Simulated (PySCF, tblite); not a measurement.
# C₃H₁₆AlNO₃Si₃, a small molecule taken as a stand-in for a surface group (Si site with back bonds C[SiH3], C[SiH3], OC): infrared bands, NMR shifts and electronic excitations, part 2 of 2

tblite 0.8.0 and PySCF 2.14.0. Atoms count from 0, parts from 1. Earlier steps stand in the parts before.

## (5) Ultraviolet spectrum: PBE0/def2-SVP

The job: settings as JSON, then the geometry in Å.

```
{"job": {"kind": "uv", "xc": "PBE0", "basis": "def2-SVP", "nstates": 6, "ntriplets": 2, "ip": false}, "charge": 0, "multiplicity": 1}
Si     0.325717     0.468427    -0.189787
C     -0.971549    -0.405944    -1.370066
Si    -1.726554    -2.019356    -0.760361
C      1.054180     2.035140    -1.084790
Si    -0.142888     3.054993    -2.126893
O     -0.472786     0.944208     1.117081
C     -1.094039     1.157337     2.359734
N      1.649121    -0.572591     0.228748
Al     1.645269    -2.058513     1.248955
O      0.765401    -2.127000     2.698670
O      2.736653    -3.282794     0.805978
H     -0.481840    -0.581744    -2.344301
H     -1.773820     0.323348    -1.584512
H     -2.517973    -1.820116     0.447345
H     -2.605941    -2.602297    -1.765322
H     -0.685263    -3.008010    -0.464416
H      1.514870     2.673005    -0.310301
H      1.896423     1.716074    -1.722727
H     -0.565450     2.318532    -3.308257
H      0.498343     4.279646    -2.585642
H     -1.330247     3.435090    -1.378353
H     -0.983801     2.205235     2.660679
H     -2.161780     0.919321     2.292050
H     -0.635831     0.516886     3.123436
H      2.403197    -0.670525    -0.444132
H      0.611622    -2.749057     3.405153
H      3.048968    -4.149294     1.052029
```

Level: TDDFT PBE0/def2-SVP, vertical, gas phase, core orbitals frozen in the response.

Log:

```text
coarse grid: 24000 points
cycle   1  E = -1513.3716684193  dE =  7.379e-01  |g| = 1.290e+00  |ddm| = 5.069e+00
cycle   2  E = -1513.0004774427  dE =  3.712e-01  |g| = 1.873e+00  |ddm| = 2.740e+00
cycle   3  E = -1513.6950312524  dE = -6.946e-01  |g| = 1.253e-01  |ddm| = 1.794e+00
cycle   4  E = -1513.6973702673  dE = -2.339e-03  |g| = 6.926e-02  |ddm| = 1.623e-01
cycle   5  E = -1513.6984850620  dE = -1.115e-03  |g| = 1.334e-02  |ddm| = 7.016e-02
cycle   6  E = -1513.6985207298  dE = -3.567e-05  |g| = 4.551e-03  |ddm| = 1.550e-02
cycle   7  E = -1513.6985255095  dE = -4.780e-06  |g| = 9.744e-04  |ddm| = 5.099e-03
final grid: 211864 points
cycle   8  E = -1513.9065615024  dE = -2.982e-05  |g| = 1.254e-02  |ddm| = 3.055e-02
cycle   9  E = -1513.9065243395  dE =  3.716e-05  |g| = 1.848e-02  |ddm| = 2.436e-02
cycle  10  E = -1513.9065949632  dE = -7.062e-05  |g| = 1.371e-03  |ddm| = 1.500e-02
cycle  11  E = -1513.9065954100  dE = -4.468e-07  |g| = 1.783e-04  |ddm| = 1.517e-03
cycle  12  E = -1513.9065954154  dE = -5.396e-09  |g| = 1.064e-04  |ddm| = 2.663e-04
cycle  13  E = -1513.9065954180  dE = -2.598e-09  |g| = 1.584e-05  |ddm| = 9.938e-05
cycle  14  E = -1513.9065954180  dE = -5.821e-11  |g| = 6.513e-06  |ddm| = 2.125e-05
converged SCF energy = -1513.9065954180

Static polarisability (au): isotropic 135.654, principal 124.578 127.404 154.981

Singlet excitations
state   eV       nm        f      main configurations
  1   5.8061    213.5   0.02852   H->L 0.91
  2   6.5590    189.0   0.00440   H-1->L 0.89
  3   6.9566    178.2   0.00872   H-2->L 0.55, H-3->L 0.38
  4   7.0038    177.0   0.01081   H-4->L 0.29, H-2->L 0.28, H-3->L 0.17
  5   7.0203    176.6   0.00573   H->L+1 0.61, H-3->L 0.12
  6   7.1510    173.4   0.04322   H->L+2 0.70, H-4->L 0.11, H->L+1 0.09

Triplet excitations (Tamm-Dancoff, eV): 5.4748 6.4612
```

Run time: 1.8 min. Hardware: 1 thread of AMD EPYC 7R43, shared host; peak memory 1.2 GiB.

The orbitals next to the gap, with their largest atomic shares:

```
orbital     eV                         atoms
 HOMO−3  -8.48    O10 47 %, O9 42 %, Al8 5 %
 HOMO−2  -7.99      O5 46 %, N7 9 %, Si0 8 %
 HOMO−1  -7.63     O5 34 %, N7 29 %, Si0 6 %
   HOMO  -6.98     N7 38 %, C1 16 %, C3 12 %
   LUMO  -0.03    Al8 49 %, Si2 8 %, H25 6 %
 LUMO+1   1.13   Al8 36 %, Si2 16 %, Si4 6 %
 LUMO+2   1.23  Al8 22 %, Si4 14 %, Si2 14 %
```

With each of the 6 states as a Gaussian band of 0.4 eV half-width at 1/e, the curve within the window shown has maxima at 213 nm (ε 1,200), 175 nm (ε 2,700) L/(mol cm). Beyond the last state computed it falls off for lack of states. The curve at chosen wavelengths:

| nm | ε (L/mol/cm) |
| --- | --- |
| 166 | 1273 |
| 169 | 1995 |
| 172 | 2541 |
| 175 | 2694 |
| 177 | 2560 |
| 180 | 2109 |
| 183 | 1548 |
| 186 | 1048 |
| 189 | 692 |
| 192 | 491 |
| 194 | 435 |
| 197 | 452 |
| 200 | 565 |
| 203 | 739 |
| 206 | 927 |
| 209 | 1078 |
| 211 | 1139 |
| 214 | 1155 |
| 217 | 1083 |
| 220 | 942 |
| 223 | 766 |
| 226 | 585 |
| 228 | 474 |
| 231 | 329 |
| 234 | 218 |
| 237 | 138 |

Further results of this job:

```
           property  computed
  dipole moment (D)      2.77
polarisability (Å³)     20.10
 HOMO–LUMO gap (eV)      6.96
      −ε(HOMO) (eV)      6.98
```

## (6) Nuclear shieldings: WP04/pcSseg-1

Same as in step 5 but for these lines:

```diff
@@ -1,2 +1,2 @@
-{"job": {"kind": "uv", "xc": "PBE0", "basis": "def2-SVP", "nstates": 6, "ntriplets": 2, "ip": false}, "charge": 0, "multiplicity": 1}
+{"job": {"kind": "nmr", "xc": "WP04", "basis": "pcSseg-1", "pop": false, "scf": {"aux": "def2-universal-jkfit"}}, "charge": 0, "multiplicity": 1}
 Si     0.325717     0.468427    -0.189787
```

Level: GIAO WP04/pcSseg-1 NMR shielding, non-relativistic, gas phase.

Log:

```text
final grid: 211864 points
cycle   1  E = -1536.2030768827  dE =  9.127e-01  |g| = 2.029e+00  |ddm| = 4.844e+00
cycle   2  E = -1534.7716254330  dE =  1.431e+00  |g| = 3.277e+00  |ddm| = 3.925e+00
cycle   3  E = -1536.9231411277  dE = -2.152e+00  |g| = 3.093e-01  |ddm| = 3.042e+00
cycle   4  E = -1536.9343028067  dE = -1.116e-02  |g| = 1.945e-01  |ddm| = 3.424e-01
cycle   5  E = -1536.9425804169  dE = -8.278e-03  |g| = 3.548e-02  |ddm| = 1.562e-01
cycle   6  E = -1536.9427847983  dE = -2.044e-04  |g| = 1.426e-02  |ddm| = 3.632e-02
cycle   7  E = -1536.9428265608  dE = -4.176e-05  |g| = 3.099e-03  |ddm| = 1.273e-02
cycle   8  E = -1536.9428285878  dE = -2.027e-06  |g| = 1.022e-03  |ddm| = 3.574e-03
cycle   9  E = -1536.9428288087  dE = -2.209e-07  |g| = 2.815e-04  |ddm| = 1.012e-03
cycle  10  E = -1536.9428288230  dE = -1.427e-08  |g| = 9.158e-05  |ddm| = 2.638e-04
cycle  11  E = -1536.9428288244  dE = -1.399e-09  |g| = 3.191e-05  |ddm| = 9.131e-05
cycle  12  E = -1536.9428288246  dE = -2.419e-10  |g| = 4.609e-06  |ddm| = 2.938e-05
converged SCF energy = -1536.9428288246

GIAO shielding tensors (ppm)
atom      isotropic    diamagn.    paramagn.     s11        s22        s33       span
  0 Si     375.388     886.887    -511.498    368.702    374.271    383.192     14.489
  1 C      171.262     266.071     -94.809    161.844    171.118    180.824     18.980
  2 Si     408.009     884.189    -476.181    382.955    389.925    451.146     68.191
  3 C      171.966     262.227     -90.261    162.006    167.631    186.261     24.256
  4 Si     408.022     881.268    -473.246    383.678    388.674    451.713     68.035
  5 O      307.698     407.631     -99.933    259.832    322.603    340.660     80.828
  6 C      115.600     243.749    -128.149     87.584     89.813    169.402     81.818
  7 N      229.842     329.765     -99.923    202.747    232.546    254.231     51.484
  8 Al     489.893     798.624    -308.732    430.526    483.445    555.707    125.181
  9 O      320.214     392.653     -72.439    291.697    300.075    368.870     77.173
 10 O      322.825     390.254     -67.429    295.442    297.282    375.751     80.309
 11 H       32.103      35.812      -3.709     28.118     30.741     37.449      9.331
 12 H       31.639      36.320      -4.680     27.038     30.650     37.230     10.192
 13 H       28.780      33.214      -4.435     25.666     27.583     33.090      7.424
 14 H       28.720      30.304      -1.585     25.020     26.190     34.948      9.928
 15 H       28.972      33.545      -4.573     24.779     29.448     32.688      7.909
 16 H       31.602      32.832      -1.230     27.200     30.212     37.394     10.194
 17 H       32.133      33.507      -1.375     27.404     31.447     37.547     10.143
 18 H       29.035      30.669      -1.634     25.328     28.429     33.349      8.021
 19 H       28.845      28.072       0.774     25.212     26.267     35.058      9.846
 20 H       28.951      30.985      -2.034     25.366     28.148     33.340      7.973
 21 H       27.977      29.053      -1.076     23.421     25.659     34.851     11.431
 22 H       27.924      31.205      -3.281     23.871     25.473     34.429     10.558
 23 H       27.476      30.798      -3.322     22.230     26.813     33.384     11.154
 24 H       32.012      34.935      -2.922     23.922     30.488     41.627     17.705
 25 H       30.372      31.965      -1.593     22.268     23.050     45.798     23.530
 26 H       30.138      31.116      -0.978     21.909     22.382     46.123     24.214
```

Run time: 2.1 min. Hardware: 1 thread of AMD EPYC 7R43, shared host; peak memory 1.3 GiB.

In short: σ C6 115.6, C1 171.3, C3 172.0, Si0 375.4, H23 27.48, H22 27.92 ppm.

## (7) NMR shieldings: CAM-B3LYP/STO-3G

Same as in step 6 but for these lines:

```diff
@@ -1,2 +1,2 @@
-{"job": {"kind": "nmr", "xc": "WP04", "basis": "pcSseg-1", "pop": false, "scf": {"aux": "def2-universal-jkfit"}}, "charge": 0, "multiplicity": 1}
+{"job": {"kind": "nmr", "xc": "CAM-B3LYP", "basis": "STO-3G", "pop": false, "scf": {"level_shift": 0.2}}, "charge": 0, "multiplicity": 1}
 Si     0.325717     0.468427    -0.189787
```

With the program's defaults for keys left out, this is: GIAO CAM-B3LYP/STO-3G NMR shielding, non-relativistic, gas phase.

Log:

```text
final grid: 211864 points
cycle   1  E = -1496.4860792801  dE =  5.411e-01  |g| = 9.632e-01  |ddm| = 6.151e+00
cycle   2  E = -1496.7911805546  dE = -3.051e-01  |g| = 3.683e-01  |ddm| = 1.823e+00
cycle   3  E = -1496.8300762797  dE = -3.890e-02  |g| = 6.619e-02  |ddm| = 4.067e-01
cycle   4  E = -1496.8316703517  dE = -1.594e-03  |g| = 1.907e-02  |ddm| = 9.732e-02
cycle   5  E = -1496.8318317838  dE = -1.614e-04  |g| = 4.133e-03  |ddm| = 3.446e-02
cycle   6  E = -1496.8318434178  dE = -1.163e-05  |g| = 1.291e-03  |ddm| = 1.017e-02
cycle   7  E = -1496.8318448122  dE = -1.394e-06  |g| = 4.816e-04  |ddm| = 3.808e-03
cycle   8  E = -1496.8318449997  dE = -1.875e-07  |g| = 1.410e-04  |ddm| = 1.391e-03
cycle   9  E = -1496.8318450218  dE = -2.215e-08  |g| = 5.308e-05  |ddm| = 5.155e-04
cycle  10  E = -1496.8318450247  dE = -2.891e-09  |g| = 1.948e-05  |ddm| = 1.884e-04
cycle  11  E = -1496.8318450251  dE = -4.238e-10  |g| = 6.628e-06  |ddm| = 7.618e-05
level shift removed, Fock matrix diagonalised once more
converged SCF energy = -1496.8318450251

GIAO shielding tensors (ppm)
atom      isotropic    diamagn.    paramagn.     s11        s22        s33       span
  0 Si     527.552     872.210    -344.658    504.911    518.545    559.199     54.288
  1 C      246.734     251.110      -4.377    236.260    247.225    256.715     20.455
  2 Si     593.070     871.282    -278.212    565.650    577.657    635.903     70.252
  3 C      245.663     247.974      -2.311    234.016    248.677    254.296     20.280
  4 Si     593.486     868.550    -275.064    566.735    576.219    637.504     70.769
  5 O      448.113     395.817      52.296    273.813    528.386    542.139    268.326
  6 C      187.707     247.415     -59.708    164.278    166.730    232.113     67.835
  7 N      351.779     316.548      35.231    320.774    335.977    398.586     77.812
  8 Al     476.451     784.300    -307.849    449.807    467.206    512.338     62.530
  9 O      379.336     393.787     -14.451    322.733    377.687    437.588    114.855
 10 O      381.248     387.967      -6.720    324.016    377.732    441.995    117.979
 11 H       33.317      34.801      -1.484     26.909     31.036     42.006     15.096
 12 H       33.115      35.572      -2.457     26.139     31.442     41.764     15.625
 13 H       31.708      34.898      -3.190     27.517     30.209     37.397      9.880
 14 H       31.681      31.521       0.160     27.292     28.254     39.498     12.206
 15 H       32.117      35.187      -3.069     26.928     31.795     37.629     10.702
 16 H       32.744      32.007       0.737     25.916     30.577     41.740     15.824
 17 H       33.120      32.607       0.513     25.868     31.408     42.084     16.216
 18 H       31.695      32.358      -0.663     26.879     30.786     37.419     10.540
 19 H       31.646      29.211       2.435     27.260     28.062     39.616     12.356
 20 H       31.691      32.926      -1.235     26.865     30.787     37.422     10.556
 21 H       30.785      31.001      -0.217     25.824     28.116     38.414     12.590
 22 H       30.862      32.986      -2.123     26.553     28.526     37.507     10.954
 23 H       30.540      32.765      -2.226     24.801     29.734     37.084     12.283
 24 H       34.749      34.742       0.007     22.791     33.580     47.874     25.083
 25 H       34.283      32.777       1.506     29.037     29.503     44.307     15.270
 26 H       34.180      31.390       2.790     28.355     29.806     44.379     16.024
```

It took 37 s on 1 thread of AMD EPYC 7R43, shared host; peak memory 0.77 GiB.

A minimal basis is unusable here, so the run is left out of the summary.

## (8) TDDFT and polarisability: B97-D/3-21G

Same as in step 7 but for these lines:

```diff
@@ -1,2 +1,2 @@
-{"job": {"kind": "nmr", "xc": "CAM-B3LYP", "basis": "STO-3G", "pop": false, "scf": {"level_shift": 0.2}}, "charge": 0, "multiplicity": 1}
+{"job": {"kind": "uv", "xc": "B97-D", "basis": "3-21G", "nstates": 10, "ntriplets": 4, "tda": false, "scf": {"max_cycle": 95}, "iso": false}, "charge": 0, "multiplicity": 3}
 Si     0.325717     0.468427    -0.189787
```

Level: B97-D/3-21G.

Log:

```text
NotImplementedError: this response code serves closed shells only; the SCF ended at -1506.82817337 Eh with <S^2> = 2.0064
```

Run time: 1.9 min. Hardware: 1 thread of AMD EPYC 7R43, shared host; peak memory 0.63 GiB.

Diagnosis: The input makes an open shell, and this response code serves closed shells alone. Cure: restore the closed-shell charge and spin, or use an unrestricted response code.

## (9) Side by side: NMR shifts

Isotropic shieldings (ppm) of some atoms, chosen among heavy atoms and hydrogens apart, with basis size and wall time:

```
          run     C6     C3    H14    H15    Si4    Si2    Al8  functions     time
PBE0/pcSseg-1  129.6  184.9  27.81  28.05  428.8  429.2  475.5        295  2.9 min
WP04/pcSseg-1  115.6  172.0  28.72  28.97  408.0  408.0  489.9        295  2.1 min
```

## (10) Summary of results

What follows sums up all 2 parts.

| quantity | value |
| --- | --- |
| strongest single infrared mode (GFN1-xTB) | 841 cm⁻¹ |
| shieldings of C, H (PBE0/pcSseg-1) | C6 129.6, C1 184.0, C3 184.9, H23 27.0, H22 27.4, H21 27.5, H14 27.8, H13 27.9 ppm and more |
| surface potential, least and greatest | -1.20 V and 2.07 V |
| lowest singlet (PBE0/def2-SVP) | 5.81 eV (214 nm), f = 0.029 |
| brightest single state of those computed | state 6, 7.15 eV, f = 0.043 |
| lowest triplet | 5.47 eV |
| range of the shielding of Si2 | 408.0 to 429.2 ppm |
| runs | 7, of which 1 failed and 1 ended on unsound input |

**Reading.** No mode is imaginary at GFN1-xTB; the softest lies at 18 cm⁻¹. At PBE0/pcSseg-1: The largest span, 129 ppm, is at Al8, where the paramagnetic term is -321 ppm. The first singlet state (HOMO→LUMO 0.91) lies at 5.81 eV and is weak; of the 6 states computed, the strongest absorption comes from state 6 at 7.15 eV (the last computed, so partners may be missing). The lowest triplet lies 0.33 eV below the lowest singlet (triplets in Tamm-Dancoff, singlets in full TDDFT). States above −ε(HOMO) lie where TDDFT describes them poorly and they hang on the basis; the brightest is among them. The basis of PBE0/def2-SVP has no diffuse functions, so Rydberg states are missing and the high states are unreliable. In ppm, Si2 moves most: its shielding spreads over 21.1 ppm, from 408.0 (WP04/pcSseg-1) to 429.2 (PBE0/pcSseg-1). A capped cluster stands for the solid here, so long-range fields and strain are missing, and bands or shifts of the capping hydrogens have no counterpart in it.
